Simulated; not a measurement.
# Ti3InC: one candidate structure

Where does Ti3InC go from the start given, tetragonal perovskite type (P4mm, No. 99)?

Method: DFT PBE, scalar-relativistic, plane waves, PAW.

## Step 1: The starting structure

Symmetry: P4mm, No. 99, tetragonal system. Conventional cell: a = 4.114 Å, b = 4.114 Å, c = 4.166 Å, α = 90.00°, β = 90.00°, γ = 90.00°. Ti (site symmetry 4mm) is surrounded by 2 C at 1.92 to 2.25 Å. Ti (site symmetry 2mm) is surrounded by 2 C at 2.06 Å. In (site symmetry 4mm) has 12 Ti at 2.88 to 2.97 Å as nearest neighbours. C (site symmetry 4mm) is surrounded by 6 Ti at 1.92 to 2.25 Å.

Coordinates:

```cif
data_structure
_symmetry_space_group_name_H-M 'P4mm'
_symmetry_Int_Tables_number 99
_cell_length_a 4.1143
_cell_length_b 4.1143
_cell_length_c 4.1659
_cell_angle_alpha 90.000
_cell_angle_beta 90.000
_cell_angle_gamma 90.000
_cell_volume 70.52
loop_
_atom_site_label
_atom_site_type_symbol
_atom_site_symmetry_multiplicity
_atom_site_Wyckoff_symbol
_atom_site_fract_x
_atom_site_fract_y
_atom_site_fract_z
_atom_site_occupancy
Ti1 Ti 1 b 0.50000 0.50000 0.97500 1
Ti2 Ti 2 c 0.00000 0.50000 0.48500 1
In1 In 1 a 0.00000 0.00000 0.00000 1
C1 C 1 b 0.50000 0.50000 0.51500 1
```

## Step 2: Quick check of gap, pressure and forces

Contents of input.yaml:

```yaml
crystal:
  lattice:
    - [4.1143022639, 0.0, 0.0]
    - [0.0, 4.1143022639, 0.0]
    - [0.0, 0.0, 4.1658599364]
  atoms:
    - { symbol: Ti, position: [0.5, 0.5, 0.975] }
    - { symbol: Ti, position: [0.0, 0.5, 0.485] }
    - { symbol: Ti, position: [0.5, 0.0, 0.485] }
    - { symbol: In, position: [0.0, 0.0, 0.0] }
    - { symbol: C, position: [0.5, 0.5, 0.515] }
basis:
  ecutwfc: 420
kpoints:
  mp_grid: { grid: [4, 4, 4] }
hamiltonian:
  xc: pbe
scf:
  occupations: { method: gaussian, width: 0.1 }
  lower_state_search: "off"
output:
  forces: true
  stress: true
  eigenvalues: true
```

Command:

```
> dft run input.yaml --threads 1 --pin off --max-ram 2560MiB --backend cpu --events-out ev --progress --plain --runs-dir out
```

Output, cut to the lines that bear on the results:

```text
Warning: RAYON_NUM_THREADS=1 ignored (pool sized by the plan → 1); use --threads N
[...]
Pseudopotentials: kind: paw
Pseudopotential: Ti, paw, valence charge 12, recommended cutoff 420 eV (normal), Ti.paw
Pseudopotential: In, paw, valence charge 13, recommended cutoff 420 eV (normal), In.paw
Pseudopotential: C, paw, valence charge 4, recommended cutoff 420 eV (normal), C.paw
Functional definition: PBE
[...]
Crystal: 5 atoms, lattice volume = 70.518 Å³
Basis set: ecut = 420 eV, 1357 PW (Γ), exchange–correlation on 60×60×60 points (8 copies of the dense FFT grid, shifted against one another)
Bands: 32, of which v1, the nominal top of the filled ones, is band 27 counted from 1 (26 counted from 0)
Symmetry: 8 space group operations
Space group: P4mm (ITA 99), of the structure as read, at distance tolerance 4.1e-5 Å
k-points: 18 of 64 (time reversal used)
[...]
SCF iter   1: F=—  HF=-13350.096852 eV  |F-HF|=—  |Δ(HF+E_count)|=         —  Δρ=6.76e-3  dr2=4.31e-2  ethr=1.77e-3  ⟨swp⟩=4.8  Hψ=2295  notcnv=0
[...]
SCF iter   6: F=-13350.087300 eV  HF=-13350.087300 eV  |F-HF|=4.33e-8  |Δ(HF+E_count)|=   5.40e-9  Δρ=9.70e-6  dr2=6.50e-8  ethr=1.89e-10  ⟨swp⟩=7.9  Hψ=2337  notcnv=0
[...]
SCF converged after 6 iterations
Free energy (F): -13350.087300 eV
[...]
E sigma→0 (E₀):  -13350.075741 eV
Entropy (-TS):   -0.023119 eV (-4.624 meV/atom)
Fermi energy:    15.182876 eV
[...]
--- Forces (eV/Å), atoms counted from 1 ---
  atom   1  Ti     0.00000000     0.00000000     3.18253036
  atom   2  Ti    -0.00000000     0.00000000     0.02204371
  atom   3  Ti     0.00000000     0.00000000     0.02204371
  atom   4  In     0.00000000     0.00000000    -0.37085052
  atom   5  C     -0.00000000     0.00000000    -2.85588046
[...]
--- Stress (GPa, compression-positive) ---
       15.737108       0.000000       0.000000
        0.000000      15.737108       0.000000
        0.000000       0.000000      15.952584
  P = ⅓ Tr σ = 15.8089 GPa (158.089 kbar)
--- Band table (eV; the first three rows and the last of 18) ---
[...]
```

Run time: 3.6 s. Hardware: 1 thread of Arm Neoverse V2, shared host; peak memory 0.31 GiB.

Read-out: pressure 15.8 GPa, largest force 3.18 eV/Å, gap on this mesh none (metal). Stress or forces are large, so a loose relaxation on a coarse mesh comes first.

## Step 3: A loose first relaxation

Edit input.yaml of step 2 so:

```diff
@@ -24 +24,6 @@
   eigenvalues: true
+relax:
+  adjacent_minimum: "off"
+  f_tol: 0.04
+  max_steps: 70
+  cell: { stress_tol: 0.4 }
```

Command:

```
> dft run input.yaml --threads 1 --pin off --max-ram 2560MiB --backend cpu --events-out ev --progress --plain --runs-dir out
```

Output:

```text
Warning: RAYON_NUM_THREADS=1 ignored (pool sized by the plan → 1); use --threads N
Engine: dft, aarch64-unknown-linux-gnu
[... 5 set-up lines as earlier in the session ...]
  parameter kappa = 0.804
  parameter beta = 0.06672455060314922
  exchange = pbe_x(kappa = kappa, mu = beta*pi^2/3)
  correlation = pbe_c(beta = beta)
Crystal: 5 atoms, lattice volume = 70.518 Å³
Basis set: ecut = 420 eV, 1357 PW (Γ), exchange–correlation on 60×60×60 points (8 copies of the dense FFT grid, shifted against one another)
Bands: 32, of which v1, the nominal top of the filled ones, is band 27 counted from 1 (26 counted from 0)
[... 2 set-up lines as earlier in the session ...]
k-points: 18 of 64 (time reversal used)
Non-local potential: Ti, projectors of the file, l = 0: 3, l = 1: 2, l = 2: 3, l = 3: 1
Non-local potential: In, projectors of the file, l = 0: 2, l = 1: 2, l = 2: 2, l = 3: 2
Non-local potential: C, projectors of the file, l = 0: 2, l = 1: 2, l = 2: 1
PAW form: soft (Blöchl's): semilocal exchange-correlation on the pseudo side does not see the compensation charge
PAW one-centre angular grid: Ti, 590 points (default); XC on 64 Gauss nodes
PAW one-centre angular grid: In, 590 points (default); XC on 64 Gauss nodes
PAW one-centre angular grid: C, 110 points (default); XC on 64 Gauss nodes
Initial density: superposition of atomic densities (neutral atoms: chi_scale 0, normalization atom), corrected by the library's trained network
Initial wavefunctions: pseudopotential atomic-orbital guess
Functional: x = pbe(κ = 0.804, μ = 0.2195149727645171), c = pbe(β = 0.06672455060314922)
SCF iter   1: F=—  HF=-13350.096852 eV  |F-HF|=—  |Δ(HF+E_count)|=         —  Δρ=6.76e-3  dr2=4.31e-2  ethr=1.77e-3  ⟨swp⟩=4.8  Hψ=2295  notcnv=0
preconditioner: auto → Kerker (q_TF=auto, 2.601 Å⁻¹)  [metal: Δε(μ)=0.062 eV  Ē_g=8.513 eV  σ=0.100 eV  W_gap=0.33  n_scr=18 (ndim 8)  ℏωp=23.8 eV  f_vac=0.000  D(μ)=4.75/eV (n_scr^D=56)]
SCF iter   2: F=—  HF=-13350.088465 eV  |F-HF|=—  |Δ(HF+E_count)|=   8.39e-3  Δρ=2.50e-3  dr2=5.79e-3  ethr=8.13e-5  ⟨swp⟩=2.0  Hψ=809  notcnv=0
SCF iter   3: F=—  HF=-13350.087447 eV  |F-HF|=—  |Δ(HF+E_count)|=   1.02e-3  Δρ=7.69e-4  dr2=4.72e-4  ethr=1.09e-5  ⟨swp⟩=2.0  Hψ=696  notcnv=0
SCF iter   4: F=—  HF=-13350.087387 eV  |F-HF|=—  |Δ(HF+E_count)|=   6.03e-5  Δρ=2.22e-4  dr2=4.07e-5  ethr=8.90e-7  ⟨swp⟩=2.0  Hψ=684  notcnv=0
SCF iter   5: F=—  HF=-13350.087300 eV  |F-HF|=—  |Δ(HF+E_count)|=   8.64e-5  Δρ=4.31e-5  dr2=1.03e-6  ethr=7.68e-8  ⟨swp⟩=2.0  Hψ=735  notcnv=0
SCF iter   6: F=-13350.087300 eV  HF=-13350.087300 eV  |F-HF|=4.33e-8  |Δ(HF+E_count)|=   5.13e-9  Δρ=9.70e-6  dr2=6.49e-8  ethr=1.89e-10  ⟨swp⟩=7.9  Hψ=2337  notcnv=0
SCF 1 converged in 6 iterations: F = -13350.087300 eV  dr2 = 6.49e-8
relax step   1: F+E_penalty+E_count = -13350.08730023 eV  Δ(F+E_penalty+E_count) = +0.000e0 eV  max|allowed force component| = 3.183e0 eV/Å  Δτ_max = 0.0000 Å  P = +15.809 GPa  Ω = 70.518 Å³  (6 SCF iters, dr2 threshold 1.00e-7 eV, accepted)
Crystal: 5 atoms, lattice volume = 77.331 Å³
Basis set: ecut = 420 eV, 1503 PW (Γ), exchange–correlation on 60×60×60 points (8 copies of the dense FFT grid, shifted against one another)
Initial density: handed on by an earlier stage of this run
Initial wavefunctions: those handed on with the density
iter 1 solved again at ethr=8.31e-4 eV; its pass at ethr=3.10e-3 eV (dr2=4.41e-1 eV) is discarded
SCF iter   1: F=—  HF=-13350.599197 eV  |F-HF|=—  |Δ(HF+E_count)|=         —  Δρ=1.80e-2  dr2=4.58e-1  ethr=8.31e-4  ⟨swp⟩=1.1  Hψ=3170  notcnv=0
preconditioner: auto → Kerker (q_TF=auto, 2.562 Å⁻¹)  [metal: Δε(μ)=0.051 eV  Ē_g=8.331 eV  σ=0.100 eV  W_gap=0.28  n_scr=26 (ndim 8)  ℏωp=22.7 eV  f_vac=0.000  D(μ)=4.92/eV (n_scr^D=56)]
SCF iter   2: F=—  HF=-13350.515193 eV  |F-HF|=—  |Δ(HF+E_count)|=   8.40e-2  Δρ=6.67e-3  dr2=8.04e-2  ethr=8.31e-4  ⟨swp⟩=2.1  Hψ=781  notcnv=0
SCF iter   3: F=—  HF=-13350.497329 eV  |F-HF|=—  |Δ(HF+E_count)|=   1.79e-2  Δρ=2.03e-3  dr2=7.08e-3  ethr=1.52e-4  ⟨swp⟩=2.1  Hψ=896  notcnv=0  defer=3
SCF iter   4: F=—  HF=-13350.495268 eV  |F-HF|=—  |Δ(HF+E_count)|=   2.06e-3  Δρ=7.00e-4  dr2=7.63e-4  ethr=1.34e-5  ⟨swp⟩=2.1  Hψ=770  notcnv=0  defer=3
SCF iter   5: F=—  HF=-13350.495037 eV  |F-HF|=—  |Δ(HF+E_count)|=   2.31e-4  Δρ=1.76e-4  dr2=2.37e-5  ethr=1.44e-6  ⟨swp⟩=2.0  Hψ=720  notcnv=0  defer=3
SCF iter   6: F=—  HF=-13350.494870 eV  |F-HF|=—  |Δ(HF+E_count)|=   1.67e-4  Δρ=3.36e-5  dr2=9.88e-7  ethr=4.47e-8  ⟨swp⟩=2.3  Hψ=848  notcnv=0  defer=3
SCF iter   7: F=-13350.494870 eV  HF=-13350.494870 eV  |F-HF|=5.84e-8  |Δ(HF+E_count)|=   7.56e-8  Δρ=1.13e-5  dr2=1.01e-7  ethr=9.43e-10  ⟨swp⟩=7.0  Hψ=2548  notcnv=0
SCF 2 converged in 7 iterations: F = -13350.494870 eV  dr2 = 1.01e-7
relax step   2: F+E_penalty+E_count = -13350.49486962 eV  Δ(F+E_penalty+E_count) = -4.076e-1 eV  max|allowed force component| = 1.594e0 eV/Å  Δτ_max = 0.0819 Å  P = -1.083 GPa  Ω = 77.331 Å³  energy of the carried Pulay correction = -4.166e-3 eV  (7 SCF iters, dr2 threshold 5.00e-7 eV, accepted)
Crystal: 5 atoms, lattice volume = 77.059 Å³
iter 1 solved again at ethr=2.74e-5 eV; its pass at ethr=3.10e-3 eV (dr2=1.45e-2 eV) is discarded
SCF iter   1: F=—  HF=-13350.565994 eV  |F-HF|=—  |Δ(HF+E_count)|=         —  Δρ=3.75e-3  dr2=1.51e-2  ethr=2.74e-5  ⟨swp⟩=1.7  Hψ=2633  notcnv=0
preconditioner: auto → Kerker (q_TF=auto, 2.563 Å⁻¹)  [metal: Δε(μ)=0.075 eV  Ē_g=8.269 eV  σ=0.100 eV  W_gap=0.39  n_scr=26 (ndim 8)  ℏωp=22.8 eV  f_vac=0.000  D(μ)=4.72/eV (n_scr^D=56)]
SCF iter   2: F=—  HF=-13350.562990 eV  |F-HF|=—  |Δ(HF+E_count)|=   3.00e-3  Δρ=2.10e-3  dr2=5.82e-3  ethr=2.74e-5  ⟨swp⟩=1.9  Hψ=621  notcnv=0
SCF iter   3: F=—  HF=-13350.561191 eV  |F-HF|=—  |Δ(HF+E_count)|=   1.80e-3  Δρ=3.71e-4  dr2=1.74e-4  ethr=1.10e-5  ⟨swp⟩=2.0  Hψ=737  notcnv=0
SCF iter   4: F=—  HF=-13350.561026 eV  |F-HF|=—  |Δ(HF+E_count)|=   1.65e-4  Δρ=1.42e-4  dr2=1.92e-5  ethr=3.27e-7  ⟨swp⟩=2.1  Hψ=796  notcnv=0
SCF iter   5: F=—  HF=-13350.561021 eV  |F-HF|=—  |Δ(HF+E_count)|=   4.30e-6  Δρ=3.34e-5  dr2=1.14e-6  ethr=3.62e-8  ⟨swp⟩=2.0  Hψ=742  notcnv=0
SCF iter   6: F=-13350.561021 eV  HF=-13350.561021 eV  |F-HF|=2.37e-8  |Δ(HF+E_count)|=   2.34e-7  Δρ=9.12e-6  dr2=6.34e-8  ethr=9.43e-10  ⟨swp⟩=6.2  Hψ=2544  notcnv=0
SCF 3 converged in 6 iterations: F = -13350.561021 eV  dr2 = 6.34e-8
relax step   3: F+E_penalty+E_count = -13350.56102096 eV  Δ(F+E_penalty+E_count) = -6.615e-2 eV  max|allowed force component| = 8.512e-1 eV/Å  Δτ_max = 0.0480 Å  P = -0.866 GPa  Ω = 77.059 Å³  energy of the carried Pulay correction = -4.007e-3 eV  (6 SCF iters, dr2 threshold 5.00e-7 eV, accepted)
Crystal: 5 atoms, lattice volume = 76.442 Å³
iter 1 solved again at ethr=2.81e-5 eV; its pass at ethr=3.10e-3 eV (dr2=1.49e-2 eV) is discarded
SCF iter   1: F=—  HF=-13350.595683 eV  |F-HF|=—  |Δ(HF+E_count)|=         —  Δρ=4.23e-3  dr2=1.51e-2  ethr=2.81e-5  ⟨swp⟩=1.0  Hψ=2819  notcnv=0
preconditioner: auto → Kerker (q_TF=auto, 2.567 Å⁻¹)  [metal: Δε(μ)=0.087 eV  Ē_g=8.289 eV  σ=0.100 eV  W_gap=0.45  n_scr=26 (ndim 8)  ℏωp=22.9 eV  f_vac=0.000  D(μ)=4.72/eV (n_scr^D=56)]
SCF iter   2: F=—  HF=-13350.592407 eV  |F-HF|=—  |Δ(HF+E_count)|=   3.28e-3  Δρ=2.26e-3  dr2=4.80e-3  ethr=2.81e-5  ⟨swp⟩=2.0  Hψ=670  notcnv=0
SCF iter   3: F=—  HF=-13350.590940 eV  |F-HF|=—  |Δ(HF+E_count)|=   1.47e-3  Δρ=4.89e-4  dr2=2.55e-4  ethr=9.05e-6  ⟨swp⟩=2.0  Hψ=726  notcnv=0
SCF iter   4: F=—  HF=-13350.590717 eV  |F-HF|=—  |Δ(HF+E_count)|=   2.23e-4  Δρ=1.74e-4  dr2=2.83e-5  ethr=4.82e-7  ⟨swp⟩=2.1  Hψ=780  notcnv=0
SCF iter   5: F=—  HF=-13350.590711 eV  |F-HF|=—  |Δ(HF+E_count)|=   5.87e-6  Δρ=4.49e-5  dr2=1.96e-6  ethr=5.34e-8  ⟨swp⟩=2.1  Hψ=761  notcnv=0
SCF iter   6: F=-13350.590711 eV  HF=-13350.590711 eV  |F-HF|=3.89e-8  |Δ(HF+E_count)|=   4.67e-7  Δρ=1.07e-5  dr2=9.28e-8  ethr=9.43e-10  ⟨swp⟩=6.3  Hψ=2557  notcnv=0
SCF 4 converged in 6 iterations: F = -13350.590711 eV  dr2 = 9.28e-8
relax step   4: F+E_penalty+E_count = -13350.59071085 eV  Δ(F+E_penalty+E_count) = -2.969e-2 eV  max|allowed force component| = 7.343e-3 eV/Å  Δτ_max = 0.0497 Å  P = +0.189 GPa  Ω = 76.442 Å³  energy of the carried Pulay correction = -3.644e-3 eV  (6 SCF iters, dr2 threshold 5.00e-7 eV, accepted)
Crystal: 5 atoms, lattice volume = 76.542 Å³
iter 1 solved again at ethr=1.58e-7 eV; its pass at ethr=3.10e-3 eV (dr2=8.35e-5 eV) is discarded
SCF iter   1: F=—  HF=-13350.590974 eV  |F-HF|=—  |Δ(HF+E_count)|=         —  Δρ=2.79e-4  dr2=8.72e-5  ethr=1.58e-7  ⟨swp⟩=2.3  Hψ=2955  notcnv=0
preconditioner: auto → Kerker (q_TF=auto, 2.566 Å⁻¹)  [metal: Δε(μ)=0.086 eV  Ē_g=8.290 eV  σ=0.100 eV  W_gap=0.45  n_scr=26 (ndim 8)  ℏωp=22.9 eV  f_vac=0.000  D(μ)=4.75/eV (n_scr^D=56)]
SCF iter   2: F=—  HF=-13350.590798 eV  |F-HF|=—  |Δ(HF+E_count)|=   1.75e-4  Δρ=1.29e-4  dr2=1.90e-5  ethr=1.58e-7  ⟨swp⟩=2.0  Hψ=683  notcnv=0
SCF iter   3: F=—  HF=-13350.590794 eV  |F-HF|=—  |Δ(HF+E_count)|=   4.39e-6  Δρ=3.98e-5  dr2=1.90e-6  ethr=3.59e-8  ⟨swp⟩=2.0  Hψ=732  notcnv=0
iter 4 did not close the SCF: its close was put off for the readings that it lacked (scf_convergence_deferred on its scf_iter line)
SCF iter   4: F=-13350.590793 eV  HF=-13350.590793 eV  |F-HF|=1.49e-7  |Δ(HF+E_count)|=   5.38e-7  Δρ=1.21e-5  dr2=1.94e-7  ethr=3.59e-9  ⟨swp⟩=2.0  Hψ=737  notcnv=0
iter 5 did not close the SCF: its close was put off for the readings that it lacked (scf_convergence_deferred on its scf_iter line)
SCF iter   5: F=-13350.590793 eV  HF=-13350.590793 eV  |F-HF|=5.93e-9  |Δ(HF+E_count)|=   5.64e-8  Δρ=3.74e-6  dr2=1.04e-8  ethr=3.66e-10  ⟨swp⟩=2.4  Hψ=881  notcnv=0
SCF iter   6: F=-13350.590793 eV  HF=-13350.590793 eV  |F-HF|=2.27e-10  |Δ(HF+E_count)|=   2.58e-9  Δρ=7.51e-7  dr2=3.65e-10  ethr=1.96e-11  ⟨swp⟩=1.3  Hψ=1603  notcnv=0
SCF 5 converged in 6 iterations: F = -13350.590793 eV  dr2 = 3.65e-10
relax step   5: F+E_penalty+E_count = -13350.59079330 eV  Δ(F+E_penalty+E_count) = -8.246e-5 eV  max|allowed force component| = 1.401e-3 eV/Å  Δτ_max = 0.0008 Å  P = -0.005 GPa  Ω = 76.542 Å³  energy of the carried Pulay correction = -3.703e-3 eV  (6 SCF iters, dr2 threshold 4.19e-7 eV, accepted)
Initial wavefunctions: pseudopotential atomic-orbital guess (no wavefunctions were taken with the density)
iter 1 solved again at ethr=2.48e-8 eV; its pass at ethr=3.10e-3 eV (dr2=1.32e-5 eV) is discarded
SCF iter   1: F=—  HF=-13350.595408 eV  |F-HF|=—  |Δ(HF+E_count)|=         —  Δρ=3.95e-4  dr2=1.03e-5  ethr=2.48e-8  ⟨swp⟩=3.5  Hψ=3741  notcnv=0
preconditioner: auto → Kerker (q_TF=auto, 2.566 Å⁻¹)  [metal: Δε(μ)=0.087 eV  Ē_g=8.290 eV  σ=0.100 eV  W_gap=0.45  n_scr=26 (ndim 8)  ℏωp=22.9 eV  f_vac=0.000  D(μ)=4.74/eV (n_scr^D=56)]
SCF iter   2: F=—  HF=-13350.595408 eV  |F-HF|=—  |Δ(HF+E_count)|=   2.26e-7  Δρ=2.01e-4  dr2=1.89e-6  ethr=1.95e-8  ⟨swp⟩=2.0  Hψ=687  notcnv=0
SCF iter   3: F=—  HF=-13350.595468 eV  |F-HF|=—  |Δ(HF+E_count)|=   5.97e-5  Δρ=3.33e-5  dr2=1.01e-7  ethr=3.56e-9  ⟨swp⟩=2.0  Hψ=692  notcnv=0
SCF iter   4: F=—  HF=-13350.595469 eV  |F-HF|=—  |Δ(HF+E_count)|=   1.22e-6  Δρ=3.50e-6  dr2=6.22e-9  ethr=1.90e-10  ⟨swp⟩=2.9  Hψ=1007  notcnv=0
iter 5 did not close the SCF: its close was put off for the readings that it lacked (scf_convergence_deferred on its scf_iter line)
SCF iter   5: F=-13350.595469 eV  HF=-13350.595469 eV  |F-HF|=1.56e-9  |Δ(HF+E_count)|=   2.04e-9  Δρ=1.10e-6  dr2=3.67e-10  ethr=1.17e-11  ⟨swp⟩=2.3  Hψ=828  notcnv=0
SCF iter   6: F=-13350.595469 eV  HF=-13350.595469 eV  |F-HF|=0.00e0  |Δ(HF+E_count)|=   1.74e-9  Δρ=1.31e-7  dr2=1.18e-11  ethr=1.00e-12  ⟨swp⟩=2.0  Hψ=1553  notcnv=0
SCF 6 converged in 6 iterations: F = -13350.595469 eV  dr2 = 1.18e-11
relax step   6: F+E_penalty+E_count = -13350.59546941 eV  Δ(F+E_penalty+E_count) = -4.676e-3 eV  max|allowed force component| = 1.409e-3 eV/Å  Δτ_max = 0.0000 Å  P = +0.056 GPa  Ω = 76.542 Å³  stress off target by 5.87e-2 GPa  SCF on the basis re-selected at this cell (its energy is not comparable with the rows above)  (6 SCF iters)
basis re-selected at this cell: Δ(F+E_penalty+E_count) = -4.676e-3 eV, ΔP = +0.061 GPa vs the last step (what re-selecting the basis moved, of the pressure what is left beyond the Pulay correction that the steps carried, after the strain that the cell walked since its last selection, with what the two solves' SCF thresholds leave and, on support functions, any second-order correction that the steps lacked; it is no measure of the basis error at this ecutwfc). This SCF's stress stands 5.87e-2 GPa from its target on what of the cell is left free (relax.cell.stress_tol is 4.00e-1 GPa) and its largest allowed force component is 1.41e-3 eV/Å (relax.f_tol is 4.00e-2 eV/Å): within both
SCF converged after 6 iterations
Free energy (F): -13350.595469 eV
Harris-Foulkes:  -13350.595469 eV  (|F-HF|=0.00e0)
Internal energy: -13350.571749 eV  (E = F + TS)
E sigma→0 (E₀):  -13350.583609 eV
Entropy (-TS):   -0.023721 eV (-4.744 meV/atom)
Fermi energy:    13.826831 eV
--- Per-component energies (eV) ---
  E_band       = -419.072110
  E_kinetic    = 1151.978140
  E_local      = -3420.523865  (includes V_loc(G=0)·N_el)
  E_nonlocal   = 415.314790
  E_hartree    = 1391.915342
  E_xc         = -558.893149
  E_vxc        = -529.083596  (∫ρ·V_xc dr)
  E_paw        = -7395.490254  (= ΣΔE_a)
  E_vpaw       = -820.588653  (= ΣTr[D̂ρ^β])
  E_aug_tail   = 0.000390  (compensation charges beyond the density's cutoff)
  E_ewald      = -4934.873142
  E_smearing   = -0.023721  (= −TS)
  E_closure    = 0.000000  (closes the sum)
  Σ components = -13350.595469   (vs F -13350.595469, Δ=0.00e0)
--- Forces (eV/Å), atoms counted from 1 ---
  atom   1  Ti     0.00000000    -0.00000000     0.00140868
  atom   2  Ti     0.00000000     0.00000000    -0.00060565
  atom   3  Ti    -0.00000000     0.00000000    -0.00060565
  atom   4  In    -0.00000000    -0.00000000    -0.00000897
  atom   5  C     -0.00000000     0.00000000    -0.00018770
  max |Σ_I F_I| component: 7.00e-7 eV/Å
--- Stress (GPa, compression-positive) ---
        0.058736       0.000000       0.000000
        0.000000       0.058736      -0.000000
        0.000000      -0.000000       0.049324
  P = ⅓ Tr σ = 0.0556 GPa (0.556 kbar)
--- Band table (eV; the first three rows and the last of 18) ---
  k-point 0: bands = ["-43.1960", "-43.1071", "-43.1070", "-19.6127", "-19.6127", "-19.6127", "-19.4238", "-19.4238", "-19.4237", "-19.2405", "-19.2405", "-19.2405", "-0.4018", "-0.4018", "-0.3865", "-0.3865", "-0.3865", "2.1379", "6.4033", "11.7956", "11.7960", "11.7960", "12.3893", "12.3894", "12.5190", "12.5190", "12.5190", "15.2192", "15.2194", "15.2194", "15.8200", "15.8203"]
  k-point 1: bands = ["-43.1846", "-43.1184", "-43.1069", "-19.5843", "-19.5843", "-19.5693", "-19.4338", "-19.4338", "-19.4270", "-19.2948", "-19.2597", "-19.2597", "-0.3921", "-0.3843", "-0.3799", "-0.3799", "-0.3701", "2.4923", "6.7103", "10.4095", "11.4908", "11.4908", "11.9347", "12.4428", "12.4428", "12.6439", "12.8327", "14.4369", "14.9847", "15.0345", "15.0345", "15.7967"]
  k-point 2: bands = ["-43.1662", "-43.1368", "-43.1068", "-19.5447", "-19.5447", "-19.4935", "-19.4541", "-19.4541", "-19.4303", "-19.3815", "-19.2799", "-19.2799", "-0.3825", "-0.3822", "-0.3733", "-0.3733", "-0.3383", "2.9276", "6.9679", "9.9778", "10.4094", "11.2731", "11.2731", "12.2752", "12.2752", "12.7950", "13.5189", "14.3174", "14.7276", "15.1523", "15.1523", "15.3577"]
  k-point 17: bands = ["-43.1363", "-43.1362", "-43.1362", "-19.7450", "-19.6044", "-19.6044", "-19.6044", "-19.3123", "-19.3123", "-19.3122", "-19.1913", "-19.1911", "-0.4132", "-0.4132", "-0.4132", "-0.3092", "-0.3092", "4.5206", "8.1207", "8.7964", "8.7964", "8.7964", "12.1480", "12.1480", "12.1481", "14.1324", "14.1324", "14.1328", "14.1754", "14.1754", "14.1756", "15.6152"]
--- Relaxed structure (5 steps of the walk, 5 accepted, 1 SCFs on fresh bases) ---
  F+E_penalty+E_count = -13350.59546941 eV   max|allowed force component| = 1.409e-3 eV/Å   (the final SCF, on the basis selected at the relaxed cell)
  cell:  # Å, volume = 76.5416 Å³
    - [4.245799865737965, -1.5343613473096574e-33, 3.0687226946193148e-33]
    - [-1.5343613473096574e-33, 4.245799865737965, 0.0]
    - [3.107177866246041e-33, 0.0, 4.245985069105181]
  atoms:
    - { symbol: Ti, position: [0.5, 0.5, 0.991974653987434] }
    - { symbol: Ti, position: [7.021591344731272e-36, 0.5, 0.4920173163058474] }
    - { symbol: Ti, position: [0.5, -2.1382117680737565e-50, 0.4920173163058474] }
    - { symbol: In, position: [4.28317072028608e-34, -1.6986940045244495e-83, -0.007990311130817844] }
    - { symbol: C, position: [0.5, 0.5, 0.4919810245316881] }
```

Run time: 27 s. Hardware: 1 thread of Arm Neoverse V2, shared host; peak memory 0.33 GiB.

Step by step:

```
step  energy from step 1 (eV/cell)  largest force component (eV/Å)  pressure (GPa)  volume (Å³)
   1                        0.0000                          3.1826           15.81        70.52
   2                       -0.4076                          1.5940           -1.08        77.33
   3                       -0.4737                          0.8512           -0.87        77.06
   4                       -0.5034                          0.0073            0.19        76.44
   5                       -0.5035                          0.0014           -0.01        76.54
   6                       -0.5082                          0.0014            0.06        76.54
```

Step 1 is the start. Step 6 repeats the geometry before it on a plane-wave basis chosen anew for that cell, so its energy need not be comparable with the rows above.

|  | before | after | change |
| --- | --- | --- | --- |
| a (Å) | 4.114 | 4.246 | +3.2 % |
| b (Å) | 4.114 | 4.246 | +3.2 % |
| c (Å) | 4.166 | 4.246 | +1.9 % |
| volume (Å³/atom) | 14.10 | 15.31 | +8.5 % |
| shortest distance (Å) | 1.916 | 2.123 | +10.8 % |
| space group (0.01 Å) | P4mm | Pm-3m | changed |

(Part 1 of 2 ends here.)
